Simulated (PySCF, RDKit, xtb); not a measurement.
# Solving CH4FGe−, step by step, part 2 of 4

Only the formula CH4FGe− is given (charge -1). Aim: find the structure of lowest free energy at 298.15 K, then its properties.

xtb, the unnamed code and PySCF; isolated molecules.

## Step 5: Third filter: density-functional geometries

3 candidates are relaxed at PBE0-D4/def2-SVPD (chosen among the lowest in one piece). The first, c724:

input.xyz

```xyz
7

C      0.149434    -0.395660     1.054218
F     -1.621866    -0.816345    -1.260854
Ge     0.266367    -0.298172    -1.022842
H      0.991918     0.131517     1.509977
H      0.182397    -1.432163     1.406784
H     -0.767609     0.053911     1.426609
H      0.072979     1.622691    -0.998131
```

job.py

```python
from pyscf import gto, dft
from pyscf.geomopt.geometric_solver import kernel as optimise

mol = gto.M(
    atom='input.xyz',
    verbose=3,
    max_memory=3720,
    charge=-1,
    basis='def2-svpd',
)

mf = dft.RKS(mol, xc='pbe0')
mf = mf.density_fit(auxbasis='def2-universal-jkfit')
mf.disp = 'd4'
mf.conv_tol = 1e-09
mf.max_cycle = 100
mf.grids.level = 3
converged, mol_eq = optimise(mf, maxsteps=120, convergence_set='GAU')
print('converged:', converged)
print(mol_eq.tostring())

mf.reset(mol_eq)
mol = mol_eq
mf.kernel()
if not mf.converged:
    mf = mf.newton().run(mf.mo_coeff, mf.mo_occ)
etot = mf.e_tot
print(f'total energy: {etot:.8f} hartree')
```

Run with:

```sh
$ OMP_NUM_THREADS=2 python job.py
```

Log:

```text
<dir> SyntaxWarning: invalid escape sequence '\W'
  S = {(paw_set(r)[0], bool(re.search(r"spin_orbit\W+true|paw_fr", str((r.get("files") or {}).get("input") or "")) or re.search("(?i)spin.orbit\W+(value\W+)?(true|yes)|value\W+spin-orbit", json.dumps(r.get("inputs"), default=str)))) for r in records}

#|     Arguments passed to driver run_optimizer():      |#
convergence_set           GAU
maxiter                   120
----------------------------------------------------------
Custom engine selected.
Bonds will be generated from interatomic distances less than 1.20 times sum of covalent radii
Creating artificial bond to isolated atom: 7-3
21 internal coordinates being used (instead of 21 Cartesians)
Internal coordinate system (atoms numbered from 1):
Distance 1-3
Distance 1-4
Distance 1-5
Distance 1-6
Distance 2-3
Distance 3-7
Angle 3-1-4
Angle 3-1-5
Angle 3-1-6
Angle 4-1-5
Angle 4-1-6
Angle 5-1-6
Angle 1-3-2
Angle 1-3-7
Angle 2-3-7
Dihedral 4-1-3-2
Dihedral 4-1-3-7
Dihedral 5-1-3-2
Dihedral 5-1-3-7
Dihedral 6-1-3-2
Dihedral 6-1-3-7
Translation-X 1-7
Translation-Y 1-7
Translation-Z 1-7
Rotation-A 1-7
Rotation-B 1-7
Rotation-C 1-7
> ===== Optimization Info: ====
> Job type: Energy minimization
> Maximum number of optimization cycles: 120
> Initial / maximum trust radius (Angstrom): 0.100 / 0.300
> Convergence Criteria:
> Will converge when all 5 criteria are reached:
>  |Delta-E| < 1.00e-06
>  RMS-Grad  < 3.00e-04
>  Max-Grad  < 4.50e-04
>  RMS-Disp  < 1.20e-03
>  Max-Disp  < 1.80e-03
> === End Optimization Info ===

Geometry optimization cycle 1
Cartesian coordinates (Angstrom)
 Atom        New coordinates             dX        dY        dZ
   C   0.149434  -0.395660   1.054218    0.000000  0.000000  0.000000
   F  -1.621866  -0.816345  -1.260854    0.000000  0.000000  0.000000
  Ge   0.266367  -0.298172  -1.022842    0.000000  0.000000  0.000000
   H   0.991918   0.131517   1.509977    0.000000  0.000000  0.000000
   H   0.182397  -1.432163   1.406784    0.000000  0.000000  0.000000
   H  -0.767609   0.053911   1.426609    0.000000  0.000000 -0.000000
   H   0.072979   1.622691  -0.998131    0.000000  0.000000  0.000000

WARN: Mole.unit (angstrom) is changed to Bohr

converged SCF energy = -2216.64063942251
--------------- DFRKS_Scanner gradients ---------------
         x                y                z
0 C    -0.0033063191     0.0022701815     0.0130725068
1 F    -0.0201028711    -0.0077119253    -0.0024052283
2 Ge     0.0220004697    -0.0232100239    -0.0082459803
3 H    -0.0061543896    -0.0042516694    -0.0017752177
4 H    -0.0000704631     0.0058990121     0.0002331638
5 H     0.0085649382    -0.0046299240    -0.0014295570
6 H    -0.0008946745     0.0317008824     0.0005807741
----------------------------------------------
cycle 1: E = -2216.64063942  dE = -2216.64  norm(grad) = 0.0542583
Step    0 : Gradient = 2.051e-02/3.303e-02 (rms/max) Energy = -2216.6406394225
Hessian Eigenvalues: 2.30000e-02 5.00000e-02 5.00000e-02 ... 3.42049e-01 3.44285e-01 3.51515e-01

Geometry optimization cycle 2
Cartesian coordinates (Angstrom)
 Atom        New coordinates             dX        dY        dZ
   C   0.149165  -0.384552   1.037170   -0.000269  0.011108 -0.017048
   F  -1.564641  -0.732745  -1.234575    0.057225  0.083600  0.026279
  Ge   0.266207  -0.276720  -0.995690   -0.000160  0.021452  0.027152
   H   0.998606   0.153534   1.495207    0.006688  0.022017 -0.014770
   H   0.185522  -1.435597   1.372493    0.003125 -0.003434 -0.034291
   H  -0.787198   0.067402   1.401104   -0.019589  0.013491 -0.025505
   H   0.023241   1.469528  -0.962205   -0.049738 -0.153163  0.035926
converged SCF energy = -2216.65193976474
--------------- DFRKS_Scanner gradients ---------------
         x                y                z
0 C    -0.0011232744     0.0013969766    -0.0004750506
1 F    -0.0055755074    -0.0020642209     0.0002053924
2 Ge     0.0088138528    -0.0186929744    -0.0007664878
3 H     0.0000703245     0.0002152499    -0.0001889746
4 H    -0.0000583652    -0.0005489572    -0.0003554794
5 H     0.0000582384    -0.0000998862     0.0001387456
6 H    -0.0021141682     0.0198026880     0.0015096489
----------------------------------------------
cycle 2: E = -2216.65193976  dE = -0.0113003  norm(grad) = 0.0294274
Step    1 : Displace = 7.832e-02/1.639e-01 (rms/max) Trust = 1.000e-01 (=) Grad = 1.112e-02/2.068e-02 (rms/max) E (change) = -2216.6519397647 (-1.130e-02) Quality = 1.520
Hessian Eigenvalues: 2.29980e-02 4.25076e-02 5.00000e-02 ... 3.42688e-01 3.46706e-01 3.61983e-01

Geometry optimization cycle 3
Cartesian coordinates (Angstrom)
 Atom        New coordinates             dX        dY        dZ
   C   0.151264  -0.377510   1.046485    0.002099  0.007042  0.009315
   F  -1.528316  -0.632262  -1.256889    0.036325  0.100483 -0.022314
  Ge   0.247225  -0.202548  -0.979573   -0.018983  0.074172  0.016117
   H   0.995301   0.164030   1.516670   -0.003305  0.010496  0.021463
   H   0.208987  -1.436900   1.354278    0.023465 -0.001303 -0.018215
   H  -0.794822   0.050134   1.425488   -0.007624 -0.017268  0.024385
   H  -0.019521   1.293432  -1.003155   -0.042763 -0.176096 -0.040950
converged SCF energy = -2216.65167440755
--------------- DFRKS_Scanner gradients ---------------
         x                y                z
0 C     0.0005895897    -0.0011441724    -0.0018990788
1 F     0.0108437748     0.0035607031     0.0019293369
2 Ge    -0.0154469141     0.0271070471     0.0016448794
3 H     0.0011910607     0.0009541450     0.0002066478
4 H    -0.0000092174    -0.0018164051     0.0001987199
5 H    -0.0012618809     0.0006565954    -0.0005898617
6 H     0.0041439405    -0.0294031343    -0.0014157211
----------------------------------------------
cycle 3: E = -2216.65167441  dE = 0.000265357  norm(grad) = 0.0448013
Step    2 : Displace = 8.869e-02/1.857e-01 (rms/max) Trust = 1.414e-01 (+) Grad = 1.693e-02/3.124e-02 (rms/max) E (change) = -2216.6516744076 (+2.654e-04) Quality = -0.052
Hessian Eigenvalues: 2.29990e-02 4.99950e-02 5.00000e-02 ... 3.42707e-01 3.46750e-01 3.62044e-01

Geometry optimization cycle 4
Cartesian coordinates (Angstrom)
 Atom        New coordinates             dX        dY        dZ
   C   0.151219  -0.381365   1.044348   -0.000045 -0.003855 -0.002137
   F  -1.551473  -0.679568  -1.261481   -0.023158 -0.047306 -0.004592
  Ge   0.255806  -0.240853  -0.990032    0.008581 -0.038304 -0.010460
   H   0.998555   0.156169   1.508071    0.003254 -0.007861 -0.008599
   H   0.197637  -1.434491   1.368496   -0.011350  0.002409  0.014218
   H  -0.787576   0.059794   1.419284    0.007246  0.009660 -0.006204
   H  -0.003268   1.381532  -0.985365    0.016253  0.088100  0.017789
converged SCF energy = -2216.65496601129
--------------- DFRKS_Scanner gradients ---------------
         x                y                z
0 C     0.0003301333    -0.0002381530    -0.0001973548
1 F     0.0006457438     0.0001763839     0.0002272644
2 Ge    -0.0002549592    -0.0028036705     0.0005387433
3 H     0.0001369164     0.0001431115     0.0000991042
4 H    -0.0000316032    -0.0001810993    -0.0001162438
5 H    -0.0002693182     0.0001138821    -0.0002344907
6 H    -0.0005021221     0.0027300814    -0.0002392995
----------------------------------------------
cycle 4: E = -2216.65496601  dE = -0.0032916  norm(grad) = 0.00411337
Step    3 : Displace = 4.386e-02/9.128e-02 (rms/max) Trust = 4.435e-02 (-) Grad = 1.555e-03/2.866e-03 (rms/max) E (change) = -2216.6549660113 (-3.292e-03) Quality = 0.727
Hessian Eigenvalues: 2.29992e-02 4.99968e-02 4.99996e-02 ... 3.42688e-01 3.46672e-01 3.61761e-01

Geometry optimization cycle 5
Cartesian coordinates (Angstrom)
 Atom        New coordinates             dX        dY        dZ
   C   0.150110  -0.379006   1.042386   -0.001109  0.002358 -0.001962
   F  -1.554300  -0.678374  -1.268868   -0.002826  0.001194 -0.007387
  Ge   0.254581  -0.238693  -0.993767   -0.001224  0.002159 -0.003735
   H   0.998371   0.157997   1.504548   -0.000184  0.001828 -0.003523
   H   0.197467  -1.431541   1.367703   -0.000170  0.002950 -0.000793
   H  -0.787113   0.062249   1.420771    0.000463  0.002455  0.001486
   H  -0.002273   1.372919  -0.975170    0.000995 -0.008613  0.010196
converged SCF energy = -2216.65500632081
--------------- DFRKS_Scanner gradients ---------------
         x                y                z
0 C     0.0002198195     0.0002914413     0.0000467251
1 F     0.0001043923    -0.0000532173     0.0001070474
2 Ge    -0.0000244614    -0.0008915174    -0.0001765459
3 H    -0.0000193406     0.0000052459     0.0001171585
4 H    -0.0000058904    -0.0000222298    -0.0002069660
5 H    -0.0001392778     0.0000394716    -0.0000719770
6 H    -0.0000816820     0.0005682026     0.0002594591
----------------------------------------------
cycle 5: E = -2216.65500632  dE = -4.03095e-05  norm(grad) = 0.00121148
Step    4 : Displace = 6.498e-03/1.431e-02 (rms/max) Trust = 4.435e-02 (=) Grad = 4.579e-04/9.092e-04 (rms/max) E (change) = -2216.6550063208 (-4.031e-05) Quality = 1.104
Hessian Eigenvalues: 2.29992e-02 4.88938e-02 4.99994e-02 ... 3.42763e-01 3.46930e-01 3.60720e-01

Geometry optimization cycle 6
Cartesian coordinates (Angstrom)
 Atom        New coordinates             dX        dY        dZ
   C   0.148703  -0.379879   1.042883   -0.001407 -0.000873  0.000497
   F  -1.555309  -0.673068  -1.273611   -0.001009  0.005307 -0.004743
  Ge   0.253620  -0.234015  -0.993777   -0.000961  0.004678 -0.000010
   H   0.997586   0.156929   1.504131   -0.000785 -0.001068 -0.000417
   H   0.197361  -1.432425   1.368292   -0.000106 -0.000883  0.000589
   H  -0.787524   0.060675   1.424229   -0.000411 -0.001574  0.003459
   H  -0.002807   1.373342  -0.981841   -0.000535  0.000423 -0.006671
converged SCF energy = -2216.65501053533
--------------- DFRKS_Scanner gradients ---------------
         x                y                z
0 C     0.0001966401    -0.0000319240     0.0001895756
1 F    -0.0000251712    -0.0000934965     0.0000154714
2 Ge    -0.0001341362     0.0004007053    -0.0000055614
3 H    -0.0000442683    -0.0000223442     0.0000594896
4 H    -0.0000019289    -0.0000578163     0.0000460845
5 H    -0.0000256639    -0.0000192578    -0.0000912246
6 H     0.0000851759    -0.0002455447    -0.0001410410
----------------------------------------------
cycle 6: E = -2216.65501054  dE = -4.21452e-06  norm(grad) = 0.00060999
Step    5 : Displace = 4.000e-03/6.851e-03 (rms/max) Trust = 6.272e-02 (+) Grad = 2.306e-04/4.226e-04 (rms/max) E (change) = -2216.6550105353 (-4.215e-06) Quality = 0.601
Hessian Eigenvalues: 2.29987e-02 4.28158e-02 4.99999e-02 ... 3.43805e-01 3.46955e-01 3.60975e-01

Geometry optimization cycle 7
Cartesian coordinates (Angstrom)
 Atom        New coordinates             dX        dY        dZ
   C   0.147768  -0.379527   1.041642   -0.000935  0.000353 -0.001242
   F  -1.555700  -0.670911  -1.275462   -0.000391  0.002157 -0.001851
  Ge   0.253517  -0.234078  -0.994618   -0.000103 -0.000063 -0.000841
   H   0.997336   0.156943   1.502059   -0.000250  0.000014 -0.002071
   H   0.196148  -1.431865   1.367492   -0.001213  0.000559 -0.000800
   H  -0.787754   0.061795   1.423741   -0.000230  0.001120 -0.000489
   H  -0.003112   1.373828  -0.979452   -0.000305  0.000486  0.002389
converged SCF energy = -2216.65501201902
--------------- DFRKS_Scanner gradients ---------------
         x                y                z
0 C     0.0001076652     0.0000391384     0.0000967240
1 F    -0.0000065853    -0.0000340285     0.0000410814
2 Ge    -0.0000020341     0.0001054631    -0.0000433394
3 H    -0.0000449757    -0.0000179488     0.0000441753
4 H     0.0000011353     0.0000029940    -0.0000004885
5 H    -0.0000006377    -0.0000273732    -0.0000452879
6 H    -0.0000071369    -0.0001425192    -0.0000188533
----------------------------------------------
cycle 7: E = -2216.65501202  dE = -1.48369e-06  norm(grad) = 0.000257291
Step    6 : Displace = 1.347e-03/2.619e-03 (rms/max) Trust = 6.272e-02 (=) Grad = 9.725e-05/1.499e-04 (rms/max) E (change) = -2216.6550120190 (-1.484e-06) Quality = 1.216
Hessian Eigenvalues: 2.29522e-02 2.46370e-02 4.99897e-02 ... 3.44328e-01 3.48998e-01 3.61153e-01

Geometry optimization cycle 8
Cartesian coordinates (Angstrom)
 Atom        New coordinates             dX        dY        dZ
   C   0.145480  -0.378994   1.039359   -0.002288  0.000533 -0.002283
   F  -1.557013  -0.665761  -1.280258   -0.001313  0.005150 -0.004796
  Ge   0.252367  -0.231910  -0.996306   -0.001150  0.002168 -0.001688
   H   0.996615   0.156362   1.498399   -0.000721 -0.000581 -0.003660
   H   0.193362  -1.431329   1.365224   -0.002786  0.000536 -0.002268
   H  -0.788597   0.063636   1.423506   -0.000843  0.001840 -0.000235
   H  -0.002552   1.376884  -0.977496    0.000560  0.003056  0.001956
converged SCF energy = -2216.65501277522
--------------- DFRKS_Scanner gradients ---------------
         x                y                z
0 C    -0.0000041569     0.0000472056    -0.0000348868
1 F    -0.0000002259    -0.0000247634     0.0000334914
2 Ge     0.0000702137    -0.0001002023    -0.0000157420
3 H    -0.0000079899     0.0000063284     0.0000229447
4 H     0.0000180502     0.0000283103     0.0000001300
5 H     0.0000118785    -0.0000213333     0.0000143075
6 H    -0.0000458228    -0.0000179053     0.0000538564
----------------------------------------------
cycle 8: E = -2216.65501278  dE = -7.56194e-07  norm(grad) = 0.000168212
Step    7 : Displace = 1.655e-03/2.371e-03 (rms/max) Trust = 8.869e-02 (+) Grad = 6.358e-05/1.234e-04 (rms/max) E (change) = -2216.6550127752 (-7.562e-07) Quality = 0.701
Hessian Eigenvalues: 8.27639e-03 2.30096e-02 4.99944e-02 ... 3.46417e-01 3.53785e-01 3.60727e-01

Geometry optimization cycle 9
Cartesian coordinates (Angstrom)
 Atom        New coordinates             dX        dY        dZ
   C   0.140940  -0.377854   1.034884   -0.004540  0.001140 -0.004475
   F  -1.559790  -0.653577  -1.289887   -0.002777  0.012184 -0.009629
  Ge   0.249936  -0.225773  -0.999943   -0.002431  0.006137 -0.003637
   H   0.994857   0.154694   1.492313   -0.001758 -0.001669 -0.006086
   H   0.187356  -1.430605   1.359598   -0.006006  0.000724 -0.005626
   H  -0.790590   0.067008   1.422685   -0.001992  0.003372 -0.000821
   H  -0.001045   1.384088  -0.975731    0.001507  0.007204  0.001765
converged SCF energy = -2216.6550127952
--------------- DFRKS_Scanner gradients ---------------
         x                y                z
0 C    -0.0001485485     0.0000014697    -0.0001620235
1 F     0.0000159417    -0.0000183767     0.0000064320
2 Ge     0.0001206999    -0.0002423845     0.0000409323
3 H     0.0000397356     0.0000389137    -0.0000252689
4 H     0.0000444407     0.0000474758     0.0000318115
5 H     0.0000336561    -0.0000122121     0.0000931934
6 H    -0.0000762202     0.0000877947     0.0000878501
----------------------------------------------
cycle 9: E = -2216.6550128  dE = -1.99861e-08  norm(grad) = 0.00040512
Step    8 : Displace = 2.437e-03/3.645e-03 (rms/max) Trust = 8.869e-02 (=) Grad = 1.531e-04/2.739e-04 (rms/max) E (change) = -2216.6550127952 (-1.999e-08) Quality = 0.014
Hessian Eigenvalues: 3.30644e-03 2.30094e-02 4.99989e-02 ... 3.47116e-01 3.53269e-01 3.61593e-01

Geometry optimization cycle 10
Cartesian coordinates (Angstrom)
 Atom        New coordinates             dX        dY        dZ
   C   0.137216  -0.376581   1.030866   -0.003724  0.001273 -0.004018
   F  -1.562242  -0.641581  -1.297712   -0.002452  0.011996 -0.007825
  Ge   0.247901  -0.219021  -1.003416   -0.002036  0.006752 -0.003473
   H   0.993106   0.152881   1.488335   -0.001751 -0.001812 -0.003978
   H   0.181609  -1.430127   1.353351   -0.005747  0.000479 -0.006247
   H  -0.792595   0.069916   1.420977   -0.002005  0.002908 -0.001708
   H   0.000986   1.391533  -0.975240    0.002031  0.007445  0.000491
converged SCF energy = -2216.65501287132
--------------- DFRKS_Scanner gradients ---------------
         x                y                z
0 C    -0.0002013130    -0.0000494417    -0.0001808236
1 F     0.0000280389    -0.0000299289    -0.0000179361
2 Ge     0.0000976977    -0.0002395776     0.0000811075
3 H     0.0000654432     0.0000574205    -0.0000583218
4 H     0.0000577648     0.0000378026     0.0000586177
5 H     0.0000382954    -0.0000043864     0.0001234984
6 H    -0.0000675146     0.0001200233     0.0000649627
----------------------------------------------
cycle 10: E = -2216.65501287  dE = -7.61147e-08  norm(grad) = 0.000458582
Step    9 : Displace = 1.272e-03/1.984e-03 (rms/max) Trust = 1.219e-03 (-) Grad = 1.733e-04/2.751e-04 (rms/max) E (change) = -2216.6550128713 (-7.611e-08) Quality = 0.045
Hessian Eigenvalues: 7.19442e-04 2.30105e-02 4.99748e-02 ... 3.44697e-01 3.52451e-01 3.65233e-01

Geometry optimization cycle 11
Cartesian coordinates (Angstrom)
 Atom        New coordinates             dX        dY        dZ
   C   0.137194  -0.376452   1.030712   -0.000022  0.000128 -0.000154
   F  -1.562385  -0.640394  -1.297576   -0.000143  0.001186  0.000136
  Ge   0.247861  -0.217944  -1.003699   -0.000039  0.001077 -0.000283
   H   0.992855   0.152546   1.489051   -0.000252 -0.000335  0.000716
   H   0.181210  -1.430285   1.352417   -0.000399 -0.000159 -0.000934
   H  -0.792861   0.069949   1.420356   -0.000266  0.000033 -0.000621
   H   0.001381   1.392447  -0.976135    0.000394  0.000914 -0.000895
converged SCF energy = -2216.65501350729
--------------- DFRKS_Scanner gradients ---------------
         x                y                z
0 C    -0.0001672798    -0.0000645308    -0.0001203227
1 F     0.0000274492    -0.0000405573    -0.0000173035
2 Ge     0.0000594614    -0.0001417761     0.0000773750
3 H     0.0000511979     0.0000455989    -0.0000546628
4 H     0.0000636788     0.0000100306     0.0000682019
5 H     0.0000307594     0.0000051995     0.0000989165
6 H    -0.0000467979     0.0000781193     0.0000194751
----------------------------------------------
cycle 11: E = -2216.65501351  dE = -6.35971e-07  norm(grad) = 0.000338925
Step   10 : Displace = 6.393e-04/1.066e-03 (rms/max) Trust = 6.093e-04 (-) Grad = 1.281e-04/2.159e-04 (rms/max) E (change) = -2216.6550135073 (-6.360e-07) Quality = 0.843
Hessian Eigenvalues: 7.19442e-04 2.30105e-02 4.99748e-02 ... 3.44697e-01 3.52451e-01 3.65233e-01
Converged! =D

converged: True
C           0.13719392       -0.37645226        1.03071165
F          -1.56238504       -0.64039438       -1.29757589
Ge          0.24786129       -0.21794360       -1.00369922
H           0.99285480        0.15254639        1.48905125
H           0.18121002       -1.43028511        1.35241681
H          -0.79286066        0.06994880        1.42035628
H           0.00138053        1.39244658       -0.97613529
converged SCF energy = -2216.65501350737
total energy: -2216.65501351 hartree
```

Wall time 72 s (2 threads of Arm Neoverse V1, shared host); peak memory 1.1 GiB.

Energy change by step (eV): 0.0000, -0.3075, -0.3003, -0.3898, -0.3909, -0.3911, -0.3911, -0.3911, -0.3911, -0.3911, -0.3911.

After the run. Bond lengths: C1–Ge3 2.044 Å, F2–Ge3 1.882 Å, C1–H4 1.105 Å, C1–H5 1.103 Å, C1–H6 1.103 Å, Ge3–H7 1.629 Å. Angles: C1–Ge3–F2 94.9°, C1–Ge3–H7 93.0°, F2–Ge3–H7 94.5°, Ge3–C1–H4 109.5°, Ge3–C1–H5 111.2°, Ge3–C1–H6 111.5°, H4–C1–H5 107.8°, H4–C1–H6 108.2°, H5–C1–H6 108.5°.

## Step 6: After refinement

```csv
label,spin,r2SCAN-D4/def2-SVPD (kcal/mol),"PBE0-D4/def2-SVPD, relaxed (kcal/mol)",time,note
c724,singlet,0.0,0.0,72 s,
c759a,singlet,24.7,25.6,2.5 min,same minimum as c399
c399,singlet,19.5,25.6,2.2 min,
```

c724: Bond lengths: C1–Ge3 2.044 Å, F2–Ge3 1.882 Å, C1–H4 1.105 Å, C1–H5 1.103 Å, C1–H6 1.103 Å, Ge3–H7 1.629 Å. Angles: C1–Ge3–F2 94.9°, C1–Ge3–H7 93.0°, F2–Ge3–H7 94.5°, Ge3–C1–H4 109.5°, Ge3–C1–H5 111.2°, Ge3–C1–H6 111.5°, H4–C1–H5 107.8°, H4–C1–H6 108.2°, H5–C1–H6 108.5°.

c759a: Bond lengths: C1–Ge3 1.831 Å, F2–Ge3 1.874 Å, C1–H4 1.099 Å, C1–H5 1.098 Å, Ge3–H6 1.559 Å, Ge3–H7 1.558 Å. Angles: C1–Ge3–F2 123.3°, C1–Ge3–H6 115.1°, C1–Ge3–H7 115.0°, F2–Ge3–H6 95.8°, F2–Ge3–H7 95.9°, Ge3–C1–H4 117.5°, Ge3–C1–H5 117.8°, H6–Ge3–H7 108.8°, H4–C1–H5 113.7°.

c399: Bond lengths: C1–Ge3 1.831 Å, F2–Ge3 1.874 Å, C1–H4 1.099 Å, C1–H5 1.099 Å, Ge3–H6 1.558 Å, Ge3–H7 1.558 Å. Angles: C1–Ge3–F2 123.3°, C1–Ge3–H6 115.1°, C1–Ge3–H7 115.0°, F2–Ge3–H6 95.8°, F2–Ge3–H7 95.9°, Ge3–C1–H4 117.7°, Ge3–C1–H5 117.6°, H6–Ge3–H7 108.8°, H4–C1–H5 113.7°.

[end of part 2 of 4]
